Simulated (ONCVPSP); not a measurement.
**An ONCV potential for phosphorus, from input to tests**

Aim: build the potential from the settings below, then test how well it stands in for the atom: other configurations, scattering, ghost states and the plane-wave cutoff that it needs.

Method: ONCVPSP 4.0.1.1 (patched build), PBE, scalar-relativistic.

### 1 The design

The settings as typed:

- element: phosphorus (P, Z = 15)
- type: optimised norm-conserving Vanderbilt (ONCV)
- frozen core: [Ne]
- valence charge: 5
- reference configuration: 3s1.75 3p3.25
- partial waves: 3s: rc 1.50 bohr, ncon 3, nbas 8, qcut 3.5 1/bohr, 3 projectors, debl 0.8 Ha; 3p: rc 1.50 bohr, ncon 5, nbas 9, qcut 5.7 1/bohr, local; d scattering state at 0.46 Ha: rc 1.75 bohr, ncon 4, nbas 8, qcut 6.3 1/bohr, 2 projectors, debl 0.8 Ha
- local potential: the p channel
- core correction: Teter function, fcfact 4.5, rcfact 1.35

### 2 Generation

The input, P.dat:

```
# ATOM AND REFERENCE CONFIGURATION
# atsym  z   nc   nv     iexc    psfile
  P 15.00    3    2        4      upf
#
#   n    l    f
    1    0    2.00
    2    0    2.00
    2    1    6.00
    3    0    1.75
    3    1    3.25
#
# PSEUDOPOTENTIAL AND OPTIMIZATION
# lmax
    2
#
#   l,   rc,      ep,       ncon, nbas, qcut
    0    1.50    0.00    3    8    3.50
    1    1.50    0.00    5    9    5.70
    2    1.75    0.46    4    8    6.30
#
# LOCAL POTENTIAL
# lloc, lpopt,  rc(5),   dvloc0
    1    5    1.50    0.00
#
# VANDERBILT-KLEINMAN-BYLANDER PROJECTORs
# l, nproj, debl
    0    3    0.80
    1    0    2.80
    2    2    0.80
#
# MODEL CORE CHARGE
# icmod, fcfact, rcfact
    3    4.50    1.35
#
# LOG DERIVATIVE ANALYSIS
# epsh1, epsh2, depsh
   -2.00    5.00    0.02
#
# OUTPUT GRID
# rlmax, drl
    6.00    0.01
#
# TEST CONFIGURATIONS
# ncnf
    4
# nvcnf
#   n    l    f
    2
    3    0    2.00
    3    1    3.00
#
    2
    3    0    2.00
    3    1    2.00
#
    2
    3    0    2.00
    3    1    1.00
#
    2
    3    0    1.00
    3    1    4.00
#
```

Started as:

```
$ oncvpsp.x < P.dat > P.out
```

What the program wrote to P.out (without the consistency checks and plot data):

```text
ONCVPSP  (Optimized Norm-Conservinng Vanderbilt PSeudopotential)
scalar-relativistic version 4.0.1.1, modified

#   n    l    f        energy (Ha)
    1    0    2.00    -7.6606774E+01
    2    0    2.00    -6.4085106E+00
    2    1    6.00    -4.5893940E+00
    3    0    1.75    -5.2008101E-01
    3    1    3.25    -2.0773333E-01

Reference configufation results
  iterations    27
  all-electron total energy (Ha)   -3.41824226D+02

Begin loop to  construct optimized pseudo wave functions
and semi-local pseudopoentials for all angular momenta

   Wellstate for l =  0  n =  4
     eigenvalue =   0.2799
     asymptotic potential =   0.7799
     half-point radius =  5.2062

   Wellstate for l =  0  n =  5
     eigenvalue =   1.0799
     asymptotic potential =   1.5799
     half-point radius =  5.0991

Calculating optimized projector #   1

 for l=   0

    Fraction of norm inside rc  0.324300
    Optimizing pswf for qcut=   3.50 a_B^-1,  ecut=   6.12 Ha
    Residual kinetic energy error=  8.02D-03 Ha

    Energy error per electron        Cutoff
         Ha          eV             Ha
         0.01000     0.27211        5.74
         0.00100     0.02721       33.45
         0.00010     0.00272       88.66

Calculating optimized projector #   2

 for l=   0

    Fraction of norm inside rc  0.098772
    Optimizing pswf for qcut=   3.50 a_B^-1,  ecut=   6.12 Ha
    Residual kinetic energy error=  5.03D-03 Ha

    Energy error per electron        Cutoff
         Ha          eV             Ha
         0.01000     0.27211        4.99
         0.00100     0.02721       14.39
         0.00010     0.00272      100.40
         0.00001     0.00027      171.46

Calculating optimized projector #   3

 for l=   0

    Fraction of norm inside rc  0.082051
    Optimizing pswf for qcut=   3.50 a_B^-1,  ecut=   6.12 Ha
    Residual kinetic energy error=  9.10D-03 Ha

    Energy error per electron        Cutoff
         Ha          eV             Ha
         0.01000     0.27211        5.96
         0.00100     0.02721       16.18
         0.00010     0.00272       67.78
         0.00001     0.00027      180.13

Calculating optimized projector #   1

 for l=   1

    Fraction of norm inside rc  0.196169
    Optimizing pswf for qcut=   5.69 a_B^-1,  ecut=  16.21 Ha
    Residual kinetic energy error=  2.58D-04 Ha

    Energy error per electron        Cutoff
         Ha          eV             Ha
         0.01000     0.27211        2.99
         0.00100     0.02721        4.50
         0.00010     0.00272       61.58
         0.00001     0.00027      111.31

   Wellstate for l =  2  n =  4
     eigenvalue =   0.4600
     asymptotic potential =   0.9600
     half-point radius =  7.3796

   Wellstate for l =  2  n =  4
     eigenvalue =   1.2600
     asymptotic potential =   1.7600
     half-point radius =  3.6911

Calculating optimized projector #   1

 for l=   2

    Fraction of norm inside rc  0.134812
    Optimizing pswf for qcut=   6.29 a_B^-1,  ecut=  19.78 Ha
    Residual kinetic energy error=  6.40D-05 Ha

    Energy error per electron        Cutoff
         Ha          eV             Ha
         0.01000     0.27211        9.32
         0.00100     0.02721       14.61
         0.00010     0.00272       19.10
         0.00001     0.00027       62.47

Calculating optimized projector #   2

 for l=   2

    Fraction of norm inside rc  0.281219
    Optimizing pswf for qcut=   6.29 a_B^-1,  ecut=  19.78 Ha
    Residual kinetic energy error=  5.43D-04 Ha

    Energy error per electron        Cutoff
         Ha          eV             Ha
         0.01000     0.27211       14.00
         0.00100     0.02721       18.70
         0.00010     0.00272       29.23
         0.00001     0.00027       54.46

Construct Vanderbilt / Kleinmman-Bylander projectors

B matrix Hermiticity error, ll=   0
   1   2    3.0921E-05
   1   3   -6.4830E-05
   2   3    2.0474E-05

  Orthonormal projector coefficients -1.1795E+02  4.7918E+00  1.2253E+00

B matrix Hermiticity error, ll=   2
   1   2   -2.1041E-05

  Orthonormal projector coefficients -4.3584E+00 -1.6234E+00

Model core correction analysis
  based on d2Exc/dn_idn_j

d2excae - all-electron derivatives

   -3.635249D-02   -2.881856D-02
   -2.881947D-02   -2.698870D-02

d2excps - pseudofunction derivatives with no core correction

   -3.892891D-02   -3.013951D-02
   -3.014208D-02   -2.778946D-02

rms 2nd derivative error    1.641140E-03

rmatch, rhocmatch    1.0534    1.1006

Teter function model core charge with specified parameters

d2excps - pseudofunction derivatives with core correction

   -3.520864D-02   -2.846241D-02
   -2.846418D-02   -2.692856D-02

rms 2nd derivative error    6.255151E-04

Pseudoatom total energy   -6.362273

Diagnostic tests using Vanderbilt-Kleinman-Bylander pseudopotentials
  1 or more projectors used as specified by nproj input data

   l    rcore       rmatch      e in        delta e   norm test  slope test

   0   1.5082044   1.5539967  -0.5200810   0.0001356   1.0000621   0.9901642
   0   1.5082044   1.5539967   0.2799190   0.0005037   1.0001153   1.0001153
   0   1.5082044   1.5539967   1.0799190   0.0004196   1.0002638   1.0002638

   1   1.5082044   1.5539967  -0.2077333   0.0000015   1.0000051   1.0000029

   2   1.7514983   1.8046776   0.4600000   0.0000065   1.0000505   1.0000505
   2   1.7514983   1.8046776   1.2600000   0.0000047   1.0000915   1.0000915

 Testing for bound ghosts
   n   l    E NL Schr. Eq   E Basis Diag.   E Cutoff

       0                      -22.388909    152.45  WARNING - GHOST(-)
   1   0       -0.519945       -0.510758    152.45

 Testing for highly-localized positive-energy ghosts
       l    <radius>/rc     E Basis Diag.   E Cutoff

Test configuration 0

   n   l     f        eae           eps        diff
   1   0  2.0000  -76.60677396
   2   0  2.0000   -6.40851063
   2   1  6.0000   -4.58939403
   3   0  1.7500   -0.52008101   -0.51994542    1.36D-04
   3   1  3.2500   -0.20773333   -0.20773184    1.49D-06

    Total energies and differences
      AE_ref= -3.41824226D+02  AE_tst= -3.41824226D+02  dif=  0.00D+00
      PS_ref= -6.36227251D+00  PS_tst= -6.36227251D+00  dif= -4.44D-15
      PSP excitation error=  4.44D-15

Test configuration 1

   n   l     f        eae           eps        diff
   1   0  2.0000  -76.59189075
   2   0  2.0000   -6.39406272
   2   1  6.0000   -4.57504848
   3   0  2.0000   -0.51336413   -0.51314381    2.20D-04
   3   1  3.0000   -0.20237180   -0.20238341   -1.16D-05

    Total energies and differences
      AE_ref= -3.41824226D+02  AE_tst= -3.41902143D+02  dif= -7.79D-02
      PS_ref= -6.36227251D+00  PS_tst= -6.44014520D+00  dif= -7.79D-02
      PSP excitation error= -4.38D-05

Test configuration 2

   n   l     f        eae           eps        diff
   1   0  2.0000  -76.99054902
   2   0  2.0000   -6.78485345
   2   1  6.0000   -4.96658816
   3   0  2.0000   -0.85579034   -0.85526530    5.25D-04
   3   1  2.0000   -0.52239719   -0.52211938    2.78D-04

    Total energies and differences
      AE_ref= -3.41824226D+02  AE_tst= -3.41544589D+02  dif=  2.80D-01
      PS_ref= -6.36227251D+00  PS_tst= -6.08267498D+00  dif=  2.80D-01
      PSP excitation error=  3.97D-05

Test configuration 3

   n   l     f        eae           eps        diff
   1   0  2.0000  -77.48150135
   2   0  2.0000   -7.25895834
   2   1  6.0000   -5.44219278
   3   0  2.0000   -1.24787342   -1.24680499    1.07D-03
   3   1  1.0000   -0.89209700   -0.89116355    9.33D-04

    Total energies and differences
      AE_ref= -3.41824226D+02  AE_tst= -3.40840950D+02  dif=  9.83D-01
      PS_ref= -6.36227251D+00  PS_tst= -5.37957250D+00  dif=  9.83D-01
      PSP excitation error=  5.77D-04

Test configuration 4

   n   l     f        eae           eps        diff
   1   0  2.0000  -76.64992672
   2   0  2.0000   -6.45049880
   2   1  6.0000   -4.63105411
   3   0  1.0000   -0.53928213   -0.53941961   -1.37D-04
   3   1  4.0000   -0.22312553   -0.22309764    2.79D-05

    Total energies and differences
      AE_ref= -3.41824226D+02  AE_tst= -3.41588520D+02  dif=  2.36D-01
      PS_ref= -6.36227251D+00  PS_tst= -6.12654943D+00  dif=  2.36D-01
      PSP excitation error= -1.69D-05
```

Run time: 2.9 s. Hardware: 1 thread of Neoverse-V2, shared host.

All-electron and pseudo partial waves u(r) = r·R(r), from the program's wave files:

```tsv
r (bohr)	3s AE	3s PS
0.088	0.1495	0.0327
0.175	-0.1163	0.0668
0.262	-0.3142	0.1038
0.350	-0.3761	0.1442
0.438	-0.3287	0.1874
0.525	-0.2167	0.2328
0.612	-0.0734	0.2819
0.700	0.0801	0.3365
0.788	0.2275	0.3952
0.875	0.3591	0.4543
0.962	0.4727	0.5117
1.050	0.5682	0.5678
1.138	0.6449	0.6239
1.225	0.7034	0.6799
1.312	0.7459	0.7316
1.400	0.7743	0.7704
1.487	0.7897	0.7896
1.575	0.7944	0.7943
1.662	0.7899	0.7899
1.750	0.7780	0.7780
1.838	0.7600	0.7600
1.925	0.7375	0.7376
2.012	0.7116	0.7116
2.100	0.6828	0.6828
2.188	0.6522	0.6523
2.275	0.6209	0.6210
```

Densities times 4π (e/bohr³); a dash where the program caps the true core:

```tsv
r (bohr)	pseudo valence	true core	model core
0.088	0.2488	–	4.893
0.262	0.3421	–	4.447
0.438	0.5025	–	3.659
0.612	0.6819	–	2.727
0.788	0.8908	–	1.818
0.962	1.047	2.121	1.083
1.138	1.135	0.6005	0.5613
1.312	1.18	0.1743	0.2515
1.487	1.099	0.05072	0.09261
1.662	0.9301	0.01489	0.02627
1.838	0.7481	0.004367	0.004814
2.012	0.5841	0.001313	0.0003317
2.188	0.4453	0.0003925	2.287e-05
```

### 3 Transferability, from the output's test configurations

Energies count from the reference configuration 3s1.75 3p3.25; the error is all-electron less pseudo.

| valence configuration | charge | ΔE all-electron (eV) | error AE − PS (meV) |
| --- | --- | --- | --- |
| 3s2 3p3 | 0 | -2.120 | -1.2 |
| 3s2 3p2 | +1 | 7.609 | +1.1 |
| 3s2 3p1 | +2 | 26.756 | +16 |
| 3s1 3p4 | 0 | 6.414 | -0.5 |

### 4 Scattering by logarithmic derivatives

Taken from the files of the generation run. The phase is arctan(r·R′/R) of the radial function R, unwrapped, with energies in Ha. A pole is an energy at which the radial function vanishes at the test radius. The pseudo phase is shifted by a multiple of π to meet the all-electron one at the reference energy. Levels narrower than the energy grid can be missing from the poles. The last column is the largest difference on the grid between −0.5 and +0.5 Ha.

| channel | radius (bohr) | reference (Ha) | poles AE | poles PS | window around the reference with phases within 0.05 rad (Ha) | largest difference near zero (rad) |
| --- | --- | --- | --- | --- | --- | --- |
| s | 1.53 | -0.52 | 2.70 | 2.69 | the whole range | 0.000 |
| p | 1.53 | -0.21 | 3.14 | 2.77 | below 3.3 | 0.005 |
| d | 1.77 | 0.46 | 2.12 | 2.12 | below 4.1 | 0.000 |

Phases (rad) along the scan:

```tsv
E (Ha)	p AE	p PS	s AE	s PS
-1.98	0.983	0.964	0.752	0.752
-1.62	0.864	0.847	0.513	0.513
-1.26	0.683	0.669	0.149	0.149
-0.90	0.400	0.390	-0.307	-0.307
-0.54	-0.013	-0.017	-0.708	-0.707
-0.18	-0.472	-0.472	-0.980	-0.980
0.18	-0.829	-0.831	-1.155	-1.154
0.54	-1.060	-1.067	-1.271	-1.271
0.90	-1.210	-1.221	-1.354	-1.354
1.26	-1.312	-1.327	-1.416	-1.416
1.62	-1.386	-1.405	-1.465	-1.464
1.98	-1.443	-1.466	-1.505	-1.505
2.34	-1.490	-1.518	-1.540	-1.540
2.70	-1.529	-1.563	-1.571	-1.571
3.06	-1.564	-1.606	-1.600	-1.601
3.42	-1.596	-1.650	-1.629	-1.629
3.78	-1.628	-1.697	-1.658	-1.659
4.14	-1.661	-1.754	-1.688	-1.691
4.50	-1.696	-1.827	-1.722	-1.728
4.86	-1.736	-1.933	-1.762	-1.774
```

### 5 Plane-wave cutoff and ghosts

Read off the output, the cutoffs (Ha) at which the residual kinetic energy of the hardest occupied pseudo-wave falls to 1 and 0.1 mHa per electron: 33 Ha and 89 Ha.

The program's own ghost test: GHOST(-) flagged for s at -609.2 eV; no localised positive-energy state flagged.

Cutoff (Ha) at which the first wave of each channel reaches a given error (Ha per electron):

```tsv
error	s	p	d
1.0e-02	5.7	3.0	9.3
3.2e-03	11.3	3.7	12.2
1.0e-03	33.5	4.5	14.6
3.2e-04	76.3	9.9	16.7
1.0e-04	88.7	61.6	19.1
3.2e-05	119.6	100.9	27.7
```

### 6 Summary of results

| quantity | value |
| --- | --- |
| cutoffs for 1 and 0.1 mHa per electron, occupied waves | 33 Ha and 89 Ha |
| bound ghosts | s at -609.23 eV |
| GHOST(+) flags | none at low energy |
| largest test error (AE − PS) | +16 meV, for 3s2 3p1 |
| largest phase difference near zero energy, channels read | 0.005 rad |
| rms error of d²Exc/dn², without and with the model core | 1.64 and 0.63 mHa |

In words: A bound ghost (s) makes it unfit for use: electrons can fall into a state that the atom doesn't have. By total energies transferability is good: the largest error is 16 meV on 26.8 eV, for 3s2 3p1. Atomic tests can pass in spite of a ghost, since they solve only for the levels asked. By its cutoff, 33 Ha for the looser tolerance, it is of middling hardness. The tighter tolerance needs 89 Ha, and converged work needs a cutoff nearer that. At the looser tolerance the 3s wave is the slowest; 3p needs 4 Ha. Near zero energy the phases of the channels with partial waves agree within 0.005 rad. All of this concerns the isolated atom, not yet a solid.
